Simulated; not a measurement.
# Rh3Au: one candidate structure, part 3 of 3

Aim: relax Rh3Au from this start, Li3N type (P6/mmm, No. 191), and see where it ends.

DFT PBE, scalar-relativistic, plane waves, PAW. The steps go on from the part before.

## 4. Full relaxation

Input file input.yaml:

```yaml
crystal:
  lattice:
    - [4.5360988173, 0.0, 0.0]
    - [-2.2680494086, 3.9283768099, 0.0]
    - [0.0, 0.0, 5.0227933708]
  atoms:
    - { symbol: Rh, position: [0.0, 0.0, 0.5] }
    - { symbol: Rh, position: [0.3333333333, 0.6666666667, 0.0] }
    - { symbol: Rh, position: [0.6666666667, 0.3333333333, 0.0] }
    - { symbol: Au, position: [0.0, 0.0, 0.0] }
basis:
  ecutwfc: 420
kpoints:
  mp_grid: { grid: [12, 12, 10] }
hamiltonian:
  xc: pbe
scf:
  occupations: { method: gaussian, width: 0.1 }
output:
  forces: true
  stress: true
  eigenvalues: true
relax:
  adjacent_minimum: "off"
  f_tol: 0.01
  max_steps: 80
  cell: { stress_tol: 0.05 }
```

The run is started by

```
> dft run input.yaml --threads 1 --pin off --max-ram 2560MiB --backend cpu --events-out ev --progress --plain --runs-dir out
```

The log of the run, cut to the lines that bear on the results:

```text
Warning: RAYON_NUM_THREADS=1 ignored (pool sized by the plan → 1); use --threads N
[...]
Pseudopotentials: kind: paw
Pseudopotential: Rh, paw, valence charge 17, recommended cutoff 420 eV (normal), Rh.paw
Pseudopotential: Au, paw, valence charge 19, recommended cutoff 420 eV (normal), Au.paw
Functional definition: PBE
[...]
Crystal: 4 atoms, lattice volume = 89.504 Å³
[...]
  cell:  # Å, volume = 89.3574 Å³
    - [4.536423911370494, -2.8869620546519135e-11, 0.0]
    - [-2.268211955660245, 3.928658349596449, 0.0]
    - [0.0, 0.0, 5.013866144753254]
  atoms:
    - { symbol: Rh, position: [5.149932451739659e-36, 1.2767213553352912e-37, 0.4999999999999999] }
    - { symbol: Rh, position: [0.3333333333333332, 0.6666666666666665, 0.0] }
    - { symbol: Rh, position: [0.6666666666666665, 0.33333333333333326, 0.0] }
    - { symbol: Au, position: [1.4932727568887597e-36, 1.6597377614548758e-36, 0.0] }
```

Run time: 1.9 min. Hardware: 1 thread of Arm Neoverse V1, shared host; peak memory 0.57 GiB.

Relaxation path:

| step | E - E(step 1) (eV/cell) | largest force component (eV/Å) | pressure (GPa) | volume (Å³) |
| --- | --- | --- | --- | --- |
| 1 | 0.0000 | 0.0000 | -0.13 | 89.50 |
| 2 | -0.0003 | 0.0000 | 0.06 | 89.30 |
| 3 | -0.0002 | 0.0000 | -0.01 | 89.36 |
| 4 | -0.0002 | 0.0000 | -0.01 | 89.36 |

Step 1 is the start. Step 4 repeats the geometry before it on a plane-wave basis chosen anew for that cell, so its energy need not be comparable with the rows above.

|  | before | after | change |
| --- | --- | --- | --- |
| a (Å) | 4.536 | 4.536 | 0.0 % |
| b (Å) | 4.536 | 4.536 | 0.0 % |
| c (Å) | 5.023 | 5.014 | -0.2 % |
| volume (Å³/atom) | 22.38 | 22.34 | -0.2 % |
| shortest distance (Å) | 2.511 | 2.507 | -0.2 % |
| space group (0.01 Å) | P6/mmm | P6/mmm | same |

Forces and stress were held to the start's 24 operations: a distortion of lower symmetry was not tested.

## 5. Results

What follows sums up all 3 parts. Changes of volume or cell count from the first structure of part 1.

Formation energies count from the elements, computed with the same settings in runs not shown here.

```
                          quantity                                                                       value
                              cell  a = 4.536 Å, b = 4.536 Å, c = 5.014 Å, α = 90.00°, β = 90.00°, γ = 120.00°
                       space group                                                            P6/mmm (No. 191)
                            volume                                                               22.34 Å³/atom
                   gap on the mesh                                                                none (metal)
formation energy from the elements                                                              +1.477 eV/atom
```

What this shows: The space group stayed P6/mmm, and from the first guess the volume went from 14.89 to 22.34 Å³/atom. The formation energy of +1.48 eV/atom is positive, so the elements lie lower than this structure; another structure of the compound can lie lower. Spin-orbit coupling is left out for Au.
